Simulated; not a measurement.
# wB97X/6-31G(d) (spherical functions) run of C5H12 (isopentane)

Aim: the electronic atomisation energy of C5H12 (isopentane) at wB97X/6-31G* (spherical functions), from 3 runs. 

The results are computed with an electronic-structure code.

26 further runs of the same task are left out: 26 set aside as unsound or not needed.

**1. The molecule**

The species is C5H12 (17 atoms), meant as a singlet with charge 0. SMILES: `CCC(C)C`. The coordinates come from a PBE0-D4/def2-TZVP relaxation. This is one conformer, not always the lowest.

Bond lengths: C1–C2 1.519 Å, C2–C3 1.527 Å, C3–C4 1.522 Å, C3–C5 1.522 Å, C1–H6 1.092 Å, C1–H7 1.092 Å, C1–H8 1.094 Å, C2–H9 1.098 Å, C2–H10 1.096 Å, C3–H11 1.099 Å, C4–H12 1.093 Å, C4–H13 1.095 Å, C4–H14 1.093 Å, C5–H15 1.092 Å, C5–H16 1.095 Å, C5–H17 1.093 Å. Some angles: C1–C2–C3 114.7°, C2–C3–C4 110.4°, C2–C3–C5 112.3°, C4–C3–C5 110.5°, C1–C2–H9 109.7°, C1–C2–H10 109.1°, C3–C2–H9 108.6°, C3–C2–H10 108.4°, C2–C1–H6 112.0°, C2–C1–H7 111.1°.

**2. The energy at wB97X/6-31G(d) (spherical functions)**

File run.yaml:

```yaml
basis:
  gaussian:
    orbitals: 6-31G_st_-spherical.json
crystal:
  periodic: [false, false, false]
  atoms:
    - symbol: C
      position_ang: [-0.078970, 1.483910, -1.449300]
    - symbol: C
      position_ang: [0.675560, 0.400990, -0.696860]
    - symbol: C
      position_ang: [-0.206110, -0.545950, 0.114140]
    - symbol: C
      position_ang: [0.626540, -1.678440, 0.696850]
    - symbol: C
      position_ang: [-0.967420, 0.177200, 1.216210]
    - symbol: H
      position_ang: [-0.591220, 2.171010, -0.772220]
    - symbol: H
      position_ang: [0.598340, 2.079390, -2.065760]
    - symbol: H
      position_ang: [-0.832860, 1.048740, -2.112160]
    - symbol: H
      position_ang: [1.408780, 0.861500, -0.022220]
    - symbol: H
      position_ang: [1.255840, -0.193680, -1.411440]
    - symbol: H
      position_ang: [-0.941410, -0.984490, -0.574800]
    - symbol: H
      position_ang: [0.004710, -2.387810, 1.249010]
    - symbol: H
      position_ang: [1.378230, -1.287480, 1.390400]
    - symbol: H
      position_ang: [1.153030, -2.230450, -0.086200]
    - symbol: H
      position_ang: [-1.631320, 0.948400, 0.820690]
    - symbol: H
      position_ang: [-0.271700, 0.658530, 1.911790]
    - symbol: H
      position_ang: [-1.580000, -0.521370, 1.791880]
output: {orbitals: {seedname: orbitals}}
accuracy: high
hamiltonian:
  xc: {name: wB97X}
```

The basis set 6-31G* is read from a file made from the Basis Set Exchange's data (not shown).

The run is started by

```sh
$ dft run run.yaml --threads 1 --pin off --max-ram 3480MiB --events-out events.jsonl --progress --plain --runs-dir runs
```

Output:

```text
Warning: RAYON_NUM_THREADS=1 ignored (pool sized by the plan → 1); use --threads N
Functional definition: wB97X
  name "wB97X"
  parameter omega = 0.3/bohr
  parameter cx = 0.157706
  parameter cx1 = 0.726479
  parameter cx2 = 1.04760
  parameter cx3 = -5.70635
  parameter cx4 = 13.2794
  parameter css1 = -4.33879
  parameter css2 = 18.2308
  parameter css3 = -31.7430
  parameter css4 = 17.2901
  parameter cos1 = 2.37031
  parameter cos2 = -11.3995
  parameter cos3 = 6.58405
  parameter cos4 = -3.78132
  exchange = spin_sum(e_x_unif_sr(omega)*poly(b97_u_x, 1 - cx, cx1, cx2, cx3, cx4)) + cx*exact_x_sr(omega)
      + exact_x_lr(omega)
  correlation = spin_sum(e_c_pw_same_spin*poly(b97_u_same, 1, css1, css2, css3, css4))
      + integral(e_c_pw_opposite_spin*poly(b97_u_opposite, 1, cos1, cos2, cos3, cos4))
2491 factors; integrals over basis functions are off by at most 3.4e-9 eV
422 factors; integrals over basis functions are off by at most 1.5e-9 eV
mean field evaluation 1: about -5376.5639 eV, gradient 3.6e1 eV
mean field evaluation 2: about -5378.4087 eV, gradient 2.4e1 eV
mean field evaluation 4: about -5379.7941 eV, gradient 7.4e-1 eV
mean field evaluation 8: about -5380.0454 eV, gradient 3.8e-2 eV
mean field evaluation 16: about -5380.0454 eV, gradient 7.1e-6 eV
mean field -5380.04540534 eV, -197.7130219206 hartree, gradient 9.0e-8 eV, S^2 0.000000; 0 other end points of the search recorded, 0 dependent functions left out
reference -5380.04540282 eV, -197.7130218278 hartree; 21, 21 occupied and 73, 73 virtual orbitals, 2491 factors
Total energy: -5380.04540282 eV, -197.7130218278 hartree
```

Wall time 35 s (1 thread of Arm Neoverse V2, shared host); peak memory 0.66 GiB.

**3. The C atom at the same level**

File job.yaml:

```yaml
crystal:
  periodic: [false, false, false]
  atoms:
    - symbol: C
      position_ang: [0.000000, 0.000000, 0.000000]
basis:
  gaussian: {orbitals: 6-31G_st_-spherical.json}
magnetization: {spin_polarized: true, initial_magnetization: 2}
accuracy: high
hamiltonian: {xc: {name: wB97X}}
```

The basis set 6-31G* is read from a file made from the Basis Set Exchange's data (not shown).

The run is started by

```sh
$ dft run job.yaml --threads 1 --pin off --max-ram 3480MiB --events-out events.jsonl --progress --plain --runs-dir runs
```

Output, shortened:

```text
Warning: RAYON_NUM_THREADS=1 ignored (pool sized by the plan → 1); use --threads N
Functional definition: wB97X
  name "wB97X"
[...]
      + exact_x_lr(omega)
[...]
      + integral(e_c_pw_opposite_spin*poly(b97_u_opposite, 1, cos1, cos2, cos3, cos4))
96 factors; integrals over basis functions are off by at most 1.1e-9 eV
55 factors; integrals over basis functions are off by at most 1.7e-9 eV
[...]
mean field -1029.49055229 eV, -37.8330799828 hartree, gradient 4.4e-9 eV, S^2 2.003607; 0 other end points of the search recorded, 0 dependent functions left out
reference -1029.49055193 eV, -37.8330799696 hartree; 4, 2 occupied and 10, 12 virtual orbitals, 96 factors
Total energy: -1029.49055193 eV, -37.8330799696 hartree
```

Run time: 1.1 s. Hardware: 1 thread of Arm Neoverse V2, shared host; peak memory 0.12 GiB.

**4. The H atom**

File job.yaml:

```yaml
crystal:
  periodic: [false, false, false]
  atoms:
    - {symbol: H, position_ang: [0.000000, 0.000000, 0.000000]}
basis:
  gaussian:
    orbitals: "6-31G*"
total_charge: 0
magnetization:
  spin_polarized: true
  initial_magnetization: 1
hamiltonian:
  xc: {name: wB97X}
accuracy: high
```

The run is started by

```sh
$ dft run job.yaml --threads 1 --pin off --max-ram 3480MiB --events-out events.jsonl --progress --plain --runs-dir runs
```

Output, shortened:

```text
Warning: RAYON_NUM_THREADS=1 ignored (pool sized by the plan → 1); use --threads N
Functional definition: wB97X
  name "wB97X"
[...]
      + exact_x_lr(omega)
[...]
      + integral(e_c_pw_opposite_spin*poly(b97_u_opposite, 1, cos1, cos2, cos3, cos4))
3 factors; integrals over basis functions are off by at most 5.4e-10 eV
3 factors; integrals over basis functions are off by at most 5.2e-10 eV
[...]
mean field -13.58722251 eV, -0.4993212176 hartree, gradient 4.4e-9 eV, S^2 0.750000; 0 other end points of the search recorded, 0 dependent functions left out
reference -13.58722266 eV, -0.4993212230 hartree; 1, 0 occupied and 1, 2 virtual orbitals, 3 factors
Total energy: -13.58722266 eV, -0.4993212230 hartree
```

Run time: 0.38 s. Hardware: 1 thread of Arm Neoverse V2, shared host.

**5. What came out**

At wB97X/6-31G* (spherical functions):

| quantity | value |
| --- | --- |
| molecule: total energy | -197.71302 Eh |
| molecule: HOMO energy | -11.10 eV |
| molecule: LUMO energy | 4.82 eV |
| molecule: HOMO–LUMO gap | 15.92 eV |
| C atom: total energy | -37.83308 Eh |
| C atom: ⟨S²⟩ | 2.004 |
| H atom: total energy | -0.49932 Eh |
| H atom: ⟨S²⟩ | 0.750 |
| electronic atomisation energy | 69.546 eV |

Taking the molecule apart into free atoms costs 69.55 eV (6710 kJ/mol), before zero-point energy and without spin-orbit coupling.
